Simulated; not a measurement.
# Si4Sn: a trial structure relaxed, part 2 of 3

Aim: relax a trial structure of Si4Sn and see where it ends.

DFT PBE, scalar-relativistic, plane waves, PAW.

### 4 Final relaxation

The end of the coarse run is made exact in the group found at a tolerance of 0.06 Å and reduced to its primitive cell.

The input, input.yaml:

```yaml
crystal:
  lattice:
    - [3.0227139955, 0.0, 0.0]
    - [-1.5113569977, 2.6177471085, 0.0]
    - [0.0, 0.0, 22.5442354889]
  atoms:
    - { symbol: Si, position: [0.6666666667, 0.3333333333, 0.9550316024] }
    - { symbol: Si, position: [0.6666666667, 0.3333333333, 0.128649477] }
    - { symbol: Si, position: [0.6666666667, 0.3333333333, 0.371350523] }
    - { symbol: Si, position: [0.6666666667, 0.3333333333, 0.5449683976] }
    - { symbol: Si, position: [0.3333333333, 0.6666666667, 0.871350523] }
    - { symbol: Si, position: [0.3333333333, 0.6666666667, 0.0449683976] }
    - { symbol: Si, position: [0.3333333333, 0.6666666667, 0.4550316024] }
    - { symbol: Si, position: [0.3333333333, 0.6666666667, 0.628649477] }
    - { symbol: Sn, position: [0.6666666667, 0.3333333333, 0.75] }
    - { symbol: Sn, position: [0.3333333333, 0.6666666667, 0.25] }
basis:
  ecutwfc: 420
kpoints:
  mp_grid: { grid: [12, 12, 2] }
hamiltonian:
  xc: pbe
scf:
  occupations: { method: gaussian, width: 0.1 }
output:
  forces: true
  stress: true
  eigenvalues: true
  write_density: true
  write_potential: true
  elf: true
  volumetric_format: npy
relax:
  adjacent_minimum: "off"
  f_tol: 0.01
  max_steps: 80
  cell: { stress_tol: 0.05 }
```

Command:

```bash
dft run input.yaml --threads 1 --pin off --max-ram 2560MiB --backend cpu --events-out ev --progress --plain --runs-dir out
```

The log of the run:

```text
Warning: RAYON_NUM_THREADS=1 ignored (pool sized by the plan → 1); use --threads N
Engine: dft, x86_64-unknown-linux-gnu
Pseudopotentials: kind: paw
Pseudopotential: Si, paw, valence charge 4, recommended cutoff 420 eV (normal), Si.paw
Pseudopotential: Sn, paw, valence charge 14, recommended cutoff 420 eV (normal), Sn.paw
Functional definition: PBE
  parameter kappa = 0.804
  parameter beta = 0.06672455060314922
  exchange = pbe_x(kappa = kappa, mu = beta*pi^2/3)
  correlation = pbe_c(beta = beta)
Crystal: 10 atoms, lattice volume = 178.386 Å³
Basis set: ecut = 420 eV, 3459 PW (Γ), exchange–correlation on 48×48×320 points (8 copies of the dense FFT grid, shifted against one another)
Bands: 40, of which v1, the nominal top of the filled ones, is band 30 counted from 1 (29 counted from 0)
Symmetry: 24 space group operations
Space group: P63/mmc (ITA 194), of the structure as read, at distance tolerance 5.6e-5 Å
k-points: 38 of 288
Non-local potential: Si, projectors of the file, l = 0: 2, l = 1: 2, l = 2: 2
Non-local potential: Sn, projectors of the file, l = 0: 2, l = 1: 2, l = 2: 2, l = 3: 2
PAW form: soft (Blöchl's): semilocal exchange-correlation on the pseudo side does not see the compensation charge
PAW one-centre angular grid: Si, 110 points (default); XC on 64 Gauss nodes
PAW one-centre angular grid: Sn, 590 points (default); XC on 64 Gauss nodes
Initial density: superposition of atomic densities (neutral atoms: chi_scale 0, normalization atom), corrected by the library's trained network
Initial wavefunctions: pseudopotential atomic-orbital guess
Functional: x = pbe(κ = 0.804, μ = 0.2195149727645171), c = pbe(β = 0.06672455060314922)
SCF iter   1: F=—  HF=-17129.384366 eV  |F-HF|=—  |Δ(HF+E_count)|=         —  Δρ=2.94e-3  dr2=1.76e-1  ethr=1.77e-3  ⟨swp⟩=7.7  Hψ=7299  notcnv=0
preconditioner: auto → Kerker (q_TF=auto, 2.275 Å⁻¹)  [metal: Δε(μ)=0.004 eV  Ē_g=7.526 eV  σ=0.100 eV  W_gap=0.02  n_scr=16 (ndim 8)  ℏωp=17.6 eV  f_vac=0.000  D(μ)=4.02/eV (n_scr^D=14)]
SCF iter   2: F=—  HF=-17129.375709 eV  |F-HF|=—  |Δ(HF+E_count)|=   8.66e-3  Δρ=1.68e-3  dr2=6.58e-2  ethr=2.94e-4  ⟨swp⟩=1.0  Hψ=1825  notcnv=0
SCF iter   3: F=—  HF=-17129.372312 eV  |F-HF|=—  |Δ(HF+E_count)|=   3.40e-3  Δρ=3.53e-4  dr2=5.35e-4  ethr=1.10e-4  ⟨swp⟩=1.9  Hψ=1609  notcnv=0
SCF iter   4: F=—  HF=-17129.372189 eV  |F-HF|=—  |Δ(HF+E_count)|=   1.23e-4  Δρ=1.37e-4  dr2=9.94e-5  ethr=8.91e-7  ⟨swp⟩=2.0  Hψ=2523  notcnv=0
SCF iter   5: F=—  HF=-17129.372203 eV  |F-HF|=—  |Δ(HF+E_count)|=   1.38e-5  Δρ=5.49e-5  dr2=2.69e-5  ethr=1.66e-7  ⟨swp⟩=1.0  Hψ=1395  notcnv=0
SCF iter   6: F=—  HF=-17129.372201 eV  |F-HF|=—  |Δ(HF+E_count)|=   1.43e-6  Δρ=1.14e-5  dr2=1.40e-6  ethr=4.48e-8  ⟨swp⟩=1.3  Hψ=1427  notcnv=0
SCF iter   7: F=-17129.372201 eV  HF=-17129.372201 eV  |F-HF|=2.44e-10  |Δ(HF+E_count)|=   5.23e-8  Δρ=1.21e-6  dr2=3.10e-9  ethr=1.67e-10  ⟨swp⟩=13.2  Hψ=11267  notcnv=0
SCF 1 converged in 7 iterations: F = -17129.372201 eV  dr2 = 3.10e-9
relax step   1: F+E_penalty+E_count = -17129.37220123 eV  Δ(F+E_penalty+E_count) = +0.000e0 eV  max|allowed force component| = 3.771e-1 eV/Å  Δτ_max = 0.0000 Å  P = +0.446 GPa  Ω = 178.386 Å³  (7 SCF iters, dr2 threshold 1.00e-7 eV, accepted)
[... from here on, the SCF cycles and remarks between the steps are left out ...]
relax step   2: F+E_penalty+E_count = -17129.44862839 eV  Δ(F+E_penalty+E_count) = -7.643e-2 eV  max|allowed force component| = 2.576e-1 eV/Å  Δτ_max = 0.0336 Å  P = -0.754 GPa  Ω = 182.106 Å³  energy of the carried Pulay correction = -7.006e-4 eV  (5 SCF iters, dr2 threshold 1.00e-6 eV, accepted)
relax step   3: F+E_penalty+E_count = -17129.52008348 eV  Δ(F+E_penalty+E_count) = -7.146e-2 eV  max|allowed force component| = 8.239e-2 eV/Å  Δτ_max = 0.0396 Å  P = +0.296 GPa  Ω = 179.702 Å³  energy of the carried Pulay correction = -2.495e-4 eV  (6 SCF iters, dr2 threshold 1.00e-6 eV, accepted)
relax step   4: F+E_penalty+E_count = -17129.50804641 eV  Δ(F+E_penalty+E_count) = +1.204e-2 eV  max|allowed force component| = 6.059e-1 eV/Å  Δτ_max = 0.0685 Å  P = +3.040 GPa  Ω = 177.958 Å³  energy of the carried Pulay correction = +8.158e-5 eV  (7 SCF iters, dr2 threshold 1.00e-6 eV, rejected (line search))
relax step   5: F+E_penalty+E_count = -17129.55863575 eV  Δ(F+E_penalty+E_count) = -3.855e-2 eV  max|allowed force component| = 3.495e-1 eV/Å  Δτ_max = 0.0278 Å  P = +0.953 GPa  Ω = 180.699 Å³  energy of the carried Pulay correction = -4.374e-4 eV  (9 SCF iters, accepted)
relax step   6: F+E_penalty+E_count = -17129.71576546 eV  Δ(F+E_penalty+E_count) = -1.571e-1 eV  max|allowed force component| = 3.319e-1 eV/Å  Δτ_max = 0.0337 Å  P = +0.031 GPa  Ω = 185.274 Å³  energy of the carried Pulay correction = -1.286e-3 eV  (6 SCF iters, dr2 threshold 1.00e-6 eV, accepted)
relax step   7: F+E_penalty+E_count = -17130.07232774 eV  Δ(F+E_penalty+E_count) = -3.566e-1 eV  max|allowed force component| = 4.673e-1 eV/Å  Δτ_max = 0.0319 Å  P = +0.197 GPa  Ω = 186.799 Å³  energy of the carried Pulay correction = -1.564e-3 eV  (5 SCF iters, dr2 threshold 1.00e-6 eV, accepted)
relax step   8: F+E_penalty+E_count = -17130.43247479 eV  Δ(F+E_penalty+E_count) = -3.601e-1 eV  max|allowed force component| = 5.339e-1 eV/Å  Δτ_max = 0.0081 Å  P = +0.689 GPa  Ω = 186.717 Å³  energy of the carried Pulay correction = -1.549e-3 eV  (6 SCF iters, dr2 threshold 1.00e-6 eV, accepted)
relax step   9: F+E_penalty+E_count = -17130.81711371 eV  Δ(F+E_penalty+E_count) = -3.846e-1 eV  max|allowed force component| = 8.202e-1 eV/Å  Δτ_max = 0.0128 Å  P = +1.649 GPa  Ω = 185.660 Å³  energy of the carried Pulay correction = -1.357e-3 eV  (6 SCF iters, dr2 threshold 1.00e-6 eV, accepted)
relax step  10: F+E_penalty+E_count = -17130.94919515 eV  Δ(F+E_penalty+E_count) = -1.321e-1 eV  max|allowed force component| = 8.093e-1 eV/Å  Δτ_max = 0.0690 Å  P = -2.929 GPa  Ω = 198.721 Å³  energy of the carried Pulay correction = -3.662e-3 eV  (7 SCF iters, dr2 threshold 1.00e-6 eV, accepted)
relax step  11: F+E_penalty+E_count = -17131.22765997 eV  Δ(F+E_penalty+E_count) = -2.785e-1 eV  max|allowed force component| = 3.808e-1 eV/Å  Δτ_max = 0.1203 Å  P = +0.450 GPa  Ω = 191.668 Å³  energy of the carried Pulay correction = -2.437e-3 eV  (6 SCF iters, dr2 threshold 1.00e-6 eV, accepted)
relax step  12: F+E_penalty+E_count = -17131.32100956 eV  Δ(F+E_penalty+E_count) = -9.335e-2 eV  max|allowed force component| = 7.441e-2 eV/Å  Δτ_max = 0.1264 Å  P = +1.461 GPa  Ω = 191.217 Å³  energy of the carried Pulay correction = -2.357e-3 eV  (6 SCF iters, dr2 threshold 1.00e-6 eV, accepted)
relax step  13: F+E_penalty+E_count = -17131.29819885 eV  Δ(F+E_penalty+E_count) = +2.281e-2 eV  max|allowed force component| = 2.470e-1 eV/Å  Δτ_max = 0.0600 Å  P = -0.746 GPa  Ω = 196.804 Å³  energy of the carried Pulay correction = -3.333e-3 eV  (6 SCF iters, dr2 threshold 1.00e-6 eV, rejected (line search))
relax step  14: F+E_penalty+E_count = -17131.34750004 eV  Δ(F+E_penalty+E_count) = -2.649e-2 eV  max|allowed force component| = 1.394e-2 eV/Å  Δτ_max = 0.0417 Å  P = +0.122 GPa  Ω = 195.441 Å³  energy of the carried Pulay correction = -3.098e-3 eV  (9 SCF iters, accepted)
relax step  15: F+E_penalty+E_count = -17131.34816725 eV  Δ(F+E_penalty+E_count) = -6.672e-4 eV  max|allowed force component| = 8.229e-3 eV/Å  Δτ_max = 0.0054 Å  P = +0.005 GPa  Ω = 195.875 Å³  energy of the carried Pulay correction = -3.173e-3 eV  (5 SCF iters, dr2 threshold 2.47e-7 eV, accepted)
relax step  16: F+E_penalty+E_count = -17131.45862069 eV  Δ(F+E_penalty+E_count) = -1.105e-1 eV  max|allowed force component| = 1.166e-2 eV/Å  Δτ_max = 0.0000 Å  P = +0.585 GPa  Ω = 195.875 Å³  stress off target by 9.09e-1 GPa  SCF on the basis re-selected at this cell (its energy is not comparable with the rows above)  (7 SCF iters)
relax step  17: F+E_penalty+E_count = -17131.46932460 eV  Δ(F+E_penalty+E_count) = -1.070e-2 eV  max|allowed force component| = 2.412e-2 eV/Å  Δτ_max = 0.0188 Å  P = +0.139 GPa  Ω = 197.900 Å³  energy of the carried Pulay correction = -3.323e-4 eV  (5 SCF iters, dr2 threshold 1.00e-6 eV, accepted)
relax step  18: F+E_penalty+E_count = -17131.47319645 eV  Δ(F+E_penalty+E_count) = -3.872e-3 eV  max|allowed force component| = 2.307e-2 eV/Å  Δτ_max = 0.0264 Å  P = -0.099 GPa  Ω = 199.596 Å³  energy of the carried Pulay correction = -6.060e-4 eV  (5 SCF iters, dr2 threshold 2.01e-7 eV, accepted)
relax step  19: F+E_penalty+E_count = -17131.47340044 eV  Δ(F+E_penalty+E_count) = -2.040e-4 eV  max|allowed force component| = 1.340e-2 eV/Å  Δτ_max = 0.0071 Å  P = +0.067 GPa  Ω = 199.554 Å³  energy of the carried Pulay correction = -5.985e-4 eV  (5 SCF iters, dr2 threshold 3.33e-8 eV, accepted)
relax step  20: F+E_penalty+E_count = -17131.47346758 eV  Δ(F+E_penalty+E_count) = -6.714e-5 eV  max|allowed force component| = 4.061e-4 eV/Å  Δτ_max = 0.0038 Å  P = -0.003 GPa  Ω = 199.643 Å³  energy of the carried Pulay correction = -6.138e-4 eV  (5 SCF iters, dr2 threshold 1.46e-8 eV, accepted)
relax step  21: F+E_penalty+E_count = -17131.47420621 eV  Δ(F+E_penalty+E_count) = -7.386e-4 eV  max|allowed force component| = 4.814e-4 eV/Å  Δτ_max = 0.0000 Å  P = +0.002 GPa  Ω = 199.643 Å³  stress off target by 1.85e-2 GPa  SCF on the basis re-selected at this cell (its energy is not comparable with the rows above)  (5 SCF iters)
basis re-selected at this cell: Δ(F+E_penalty+E_count) = -7.386e-4 eV, ΔP = +0.005 GPa vs the last step (what re-selecting the basis moved, of the pressure what is left beyond the Pulay correction that the steps carried, after the strain that the cell walked since its last selection, with what the two solves' SCF thresholds leave and, on support functions, any second-order correction that the steps lacked; it is no measure of the basis error at this ecutwfc). This SCF's stress stands 1.85e-2 GPa from its target on what of the cell is left free (relax.cell.stress_tol is 5.00e-2 GPa) and its largest allowed force component is 4.81e-4 eV/Å (relax.f_tol is 1.00e-2 eV/Å): within both
SCF converged after 5 iterations
Free energy (F): -17131.474206 eV
Harris-Foulkes:  -17131.474206 eV  (|F-HF|=3.64e-12)
Internal energy: -17131.453363 eV  (E = F + TS)
E sigma→0 (E₀):  -17131.463785 eV
Entropy (-TS):   -0.020843 eV (-2.084 meV/atom)
Fermi energy:    8.510287 eV
--- Per-component energies (eV) ---
  E_band       = -126.108943
  E_kinetic    = 691.221217
  E_local      = -2741.118101  (includes V_loc(G=0)·N_el)
  E_nonlocal   = 141.082562
  E_hartree    = 1536.580903
  E_xc         = -1207.359407
  E_vxc        = -566.599975  (∫ρ·V_xc dr)
  E_paw        = -12369.737161  (= ΣΔE_a)
  E_vpaw       = -723.856573  (= ΣTr[D̂ρ^β])
  E_aug_tail   = 0.000052  (compensation charges beyond the density's cutoff)
  E_ewald      = -3182.123427
  E_smearing   = -0.020843  (= −TS)
  E_closure    = -0.000000  (closes the sum)
  Σ components = -17131.474206   (vs F -17131.474206, Δ=0.00e0)
--- Forces (eV/Å), atoms counted from 1 ---
  atom   1  Si     0.00000000     0.00000000    -0.00048136
  atom   2  Si     0.00000000     0.00000000    -0.00034910
  atom   3  Si     0.00000000     0.00000000     0.00034910
  atom   4  Si     0.00000000     0.00000000     0.00048136
  atom   5  Si    -0.00000000    -0.00000000     0.00034910
  atom   6  Si    -0.00000000    -0.00000000     0.00048136
  atom   7  Si    -0.00000000    -0.00000000    -0.00048136
  atom   8  Si    -0.00000000    -0.00000000    -0.00034910
  atom   9  Sn     0.00000000     0.00000000     0.00000000
  atom  10  Sn    -0.00000000    -0.00000000     0.00000000
  max |Σ_I F_I| component: 2.78e-17 eV/Å
--- Stress (GPa, compression-positive) ---
        0.012323      -0.000000       0.000000
       -0.000000       0.012323       0.000000
        0.000000       0.000000      -0.018515
  P = ⅓ Tr σ = 0.0020 GPa (0.020 kbar)
--- Band table (eV; the first three rows and the last of 38) ---
  k-point 0: bands = ["-13.0178", "-13.0178", "-13.0076", "-13.0076", "-13.0076", "-13.0076", "-12.9803", "-12.9803", "-12.9803", "-12.9803", "-4.1208", "-3.9489", "-3.0464", "-2.4457", "-0.8985", "0.5376", "1.6739", "4.5503", "4.7799", "7.3846", "7.3846", "7.4612", "7.4612", "8.4576", "8.4576", "8.6443", "8.6443", "8.7368", "8.7687", "9.5041", "10.0126", "10.7535", "11.1544", "11.1544", "11.2107", "11.2107", "11.4317", "11.8935", "11.8935", "12.1427"]
[... 3 lines left out ...]
--- Relaxed structure (19 steps of the walk, 17 accepted, 2 SCFs on fresh bases) ---
  F+E_penalty+E_count = -17131.47420621 eV   max|allowed force component| = 4.814e-4 eV/Å   (the final SCF, on the basis selected at the relaxed cell)
  cell:  # Å, volume = 199.6426 Å³
    - [3.7063805163347294, -3.539653031903778e-11, 0.0]
    - [-1.8531902581367103, 3.2098196832552586, 0.0]
    - [0.0, 0.0, 16.781182363631633]
  atoms:
    - { symbol: Si, position: [0.6666666666666666, 0.33333333333333326, 0.9424225219693662] }
    - { symbol: Si, position: [0.6666666666666666, 0.33333333333333326, 0.11955405159882933] }
    - { symbol: Si, position: [0.6666666666666666, 0.33333333333333326, 0.38044594840117063] }
    - { symbol: Si, position: [0.6666666666666666, 0.33333333333333326, 0.5575774780306342] }
    - { symbol: Si, position: [0.33333333333333326, 0.6666666666666665, 0.8804459484011707] }
    - { symbol: Si, position: [0.33333333333333326, 0.6666666666666665, 0.057577478030634066] }
    - { symbol: Si, position: [0.33333333333333326, 0.6666666666666665, 0.4424225219693657] }
    - { symbol: Si, position: [0.33333333333333326, 0.6666666666666665, 0.6195540515988289] }
    - { symbol: Sn, position: [0.6666666666666666, 0.33333333333333326, 0.7499999999999998] }
    - { symbol: Sn, position: [0.33333333333333326, 0.6666666666666665, 0.24999999999999994] }
```

Run time: 7.5 min. Hardware: 1 thread of Intel Xeon Platinum 8259CL at 2.50GHz (Skylake/Cascade Lake), shared host; peak memory 0.65 GiB.

Relaxation path:

| step | E - E(step 1) (eV/cell) | largest force component (eV/Å) | pressure (GPa) | volume (Å³) |
| --- | --- | --- | --- | --- |
| 1 | 0.0000 | 0.3771 | 0.45 | 178.39 |
| 2 | -0.0764 | 0.2576 | -0.75 | 182.11 |
| 3 | -0.1479 | 0.0824 | 0.30 | 179.70 |
| 4 | -0.1358 | 0.6059 | 3.04 | 177.96 |
| 5 | -0.1864 | 0.3495 | 0.95 | 180.70 |
| 6 | -0.3436 | 0.3319 | 0.03 | 185.27 |
| 7 | -0.7001 | 0.4673 | 0.20 | 186.80 |
| 8 | -1.0603 | 0.5339 | 0.69 | 186.72 |
| 9 | -1.4449 | 0.8202 | 1.65 | 185.66 |
| 10 | -1.5770 | 0.8093 | -2.93 | 198.72 |
| 11 | -1.8555 | 0.3808 | 0.45 | 191.67 |
| 12 | -1.9488 | 0.0744 | 1.46 | 191.22 |
| 13 | -1.9260 | 0.2470 | -0.75 | 196.80 |
| 14 | -1.9753 | 0.0139 | 0.12 | 195.44 |
| 15 | -1.9760 | 0.0082 | 0.01 | 195.87 |
| 16 | -2.0864 | 0.0117 | 0.59 | 195.87 |
| 17 | -2.0971 | 0.0241 | 0.14 | 197.90 |
| 18 | -2.1010 | 0.0231 | -0.10 | 199.60 |
| 19 | -2.1012 | 0.0134 | 0.07 | 199.55 |
| 20 | -2.1013 | 0.0004 | 0.00 | 199.64 |
| 21 | -2.1020 | 0.0005 | 0.00 | 199.64 |

Step 1 is the start. Steps 16, 21 each repeat the geometry before them on a plane-wave basis chosen anew, so the energy can jump there without any move. Steps 4, 13 were tried and not accepted.

|  | before | after | change |
| --- | --- | --- | --- |
| a (Å) | 3.023 | 3.706 | +22.6 % |
| b (Å) | 3.023 | 3.706 | +22.6 % |
| c (Å) | 22.544 | 16.781 | -25.6 % |
| volume (Å³/atom) | 17.84 | 19.96 | +11.9 % |
| shortest distance (Å) | 2.570 | 2.379 | -7.4 % |
| space group (0.01 Å) | P6_3/mmc | P6_3/mmc | same |

The run keeps the 24 symmetry operations of the start, so it could not have lowered the symmetry.

Density in a lattice plane of the grid's cell (edges 3.71 and 16.78 Å, at 0.333 of the third edge), which holds Si and Sn.

Ten even steps from '0' (0.08 e/Å³) to '9' (15.28 e/Å³):
```
000000
000000
000000
000000
000292
000000
000000
000000
000000
000000
000000
000000
000000
000000
000000
000000
000000
000000
000000
000000
```
Columns run along the first of these edges and rows up along the second, over one cell in 6 and 20 even steps from the bottom left corner. Atoms in the plane (fractional): Si at (0.67, 0.94), Si at (0.67, 0.12), Si at (0.67, 0.38), Si at (0.67, 0.56), Sn at (0.67, 0.75).

ELF in the same plane.

Values, 12 rows by 6 columns:
```
0.74 0.49 0.74 0.68 0.22 0.70
0.39 0.47 0.40 0.27 0.24 0.27
0.34 0.21 0.34 0.17 0.00 0.18
0.39 0.47 0.40 0.27 0.24 0.27
0.74 0.49 0.74 0.68 0.22 0.70
0.37 0.30 0.38 0.61 0.70 0.61
0.74 0.55 0.74 0.69 0.27 0.70
0.39 0.18 0.40 0.75 0.76 0.76
0.34 0.34 0.34 0.23 0.13 0.23
0.39 0.18 0.40 0.75 0.76 0.76
0.74 0.55 0.74 0.69 0.27 0.70
0.37 0.30 0.38 0.61 0.70 0.61
```
Columns run along the first of these edges and rows up along the second, over one cell in 6 and 12 even steps from the bottom left corner. Atoms in the plane (fractional): Si at (0.67, 0.94), Si at (0.67, 0.12), Si at (0.67, 0.38), Si at (0.67, 0.56), Sn at (0.67, 0.75).

Both are smooth fields of the valence electrons: close to the nuclei they are not physical.

The highest ELF values outside the cores: 0.91 on the Si–Si line, 1.0 Å from Si; 0.79 in the shell around Si, 1.0 Å from Si; 0.78 beside Si, off the lines to its neighbours, 1.0 Å from Si.

(Continued in part 3 of 3.)
